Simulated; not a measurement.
# C2H8BFSi: the cost of one run

All numbers are computed with an electronic-structure code through its Python package. Level of theory: r2SCAN/cc-pVDZ.

### 1 The system

Bond lengths: B1–C2 1.567 Å, C2–F3 1.374 Å, C2–C4 1.578 Å, C4–Si5 1.810 Å, B1–H6 1.158 Å, B1–H7 1.203 Å, C2–H8 1.122 Å, C4–H9 1.150 Å, C4–H10 1.122 Å, Si5–H11 1.436 Å, Si5–H12 1.475 Å, Si5–H13 1.486 Å. Angles (14 of 21 angles, heavy atoms first): B1–C2–F3 108.8°, B1–C2–C4 110.7°, F3–C2–C4 109.9°, C2–C4–Si5 112.9°, B1–C2–H8 112.1°, F3–C2–H8 107.3°, C4–C2–H8 108.0°, C2–B1–H6 123.0°, C2–B1–H7 118.1°, C2–C4–H9 106.2°, C2–C4–H10 106.0°, Si5–C4–H9 112.8°, Si5–C4–H10 111.1°, C4–Si5–H11 110.3°.

The script holds or builds the structure itself.

### 2 The script

Input file deck.py:

```python
# -*- coding: utf-8 -*-
"""Run C2H8BFSi from an input written out key by key."""

import dft as az


def main():
    deck = {
        "crystal": {
            "periodic": [False, False, False],
            "atoms": [
                {"symbol": "B", "position_ang": [-2.1795, -0.1769, 0.3895]},
                {"symbol": "C", "position_ang": [-0.8098, 0.4723, -0.006]},
                {"symbol": "F", "position_ang": [-0.5781, 1.5501, 0.8149]},
                {"symbol": "C", "position_ang": [0.365, -0.5722, 0.1346]},
                {"symbol": "Si", "position_ang": [1.9564, 0.0794, -0.4287]},
                {"symbol": "H", "position_ang": [-2.4187, -0.5415, 1.4621]},
                {"symbol": "H", "position_ang": [-3.0707, -0.1541, -0.4177]},
                {"symbol": "H", "position_ang": [-0.8123, 0.851, -1.0625]},
                {"symbol": "H", "position_ang": [0.3802, -0.8918, 1.2395]},
                {"symbol": "H", "position_ang": [0.0585, -1.4662, -0.4693]},
                {"symbol": "H", "position_ang": [1.8626, 0.5087, -1.7962]},
                {"symbol": "H", "position_ang": [2.9916, -0.9573, -0.2564]},
                {"symbol": "H", "position_ang": [2.2751, 1.2637, 0.411]},
            ],
        },
        "basis": {"gaussian": {"orbitals": "cc-pVDZ"}},
        "hamiltonian": {"xc": "r2scan"},
    }
    session = az.Session.from_dict(deck)
    rep = session.plan(threads=1).execute().report

    print(f"E = {rep['free_energy_ev']:.6f} eV = {rep['free_energy_ev'] / 27.211386246:.7f} Ha")
    print("converged:", rep["converged"], " doubts:", rep["published_state_doubts"] or "none")
    symbols = ["B", "C", "F", "C", "Si", "H", "H", "H", "H", "H", "H", "H", "H"]
    state = rep["mean_field"]["state"]
    print(f"mean field: {state['energy']['hartree']:.7f} Ha, <S^2> = {abs(state['spin_squared']):.4f}, stability: {state.get('stability', {}).get('kind')}")


if __name__ == "__main__":
    main()
```

### 3 The input behind the calls

The engine receives this input:

```yaml
crystal:
  periodic: [false, false, false]
  atoms:
    - { symbol: B, position_ang: [-2.1795, -0.1769, 0.3895] }
    - { symbol: C, position_ang: [-0.8098, 0.4723, -0.006] }
    - { symbol: F, position_ang: [-0.5781, 1.5501, 0.8149] }
    - { symbol: C, position_ang: [0.365, -0.5722, 0.1346] }
    - { symbol: Si, position_ang: [1.9564, 0.0794, -0.4287] }
    - { symbol: H, position_ang: [-2.4187, -0.5415, 1.4621] }
    - { symbol: H, position_ang: [-3.0707, -0.1541, -0.4177] }
    - { symbol: H, position_ang: [-0.8123, 0.851, -1.0625] }
    - { symbol: H, position_ang: [0.3802, -0.8918, 1.2395] }
    - { symbol: H, position_ang: [0.0585, -1.4662, -0.4693] }
    - { symbol: H, position_ang: [1.8626, 0.5087, -1.7962] }
    - { symbol: H, position_ang: [2.9916, -0.9573, -0.2564] }
    - { symbol: H, position_ang: [2.2751, 1.2637, 0.411] }
basis:
  gaussian:
    orbitals: cc-pVDZ
hamiltonian:
  xc: r2scan
```

### 4 Running it

Launch:

```bash
python deck.py
```

**Question.** How long does this script take on 1 thread of Intel Xeon 6975P-C (Granite Rapids), shared host, and how much memory does it need?

About 3.1 s, with a peak of 0.22 GiB.
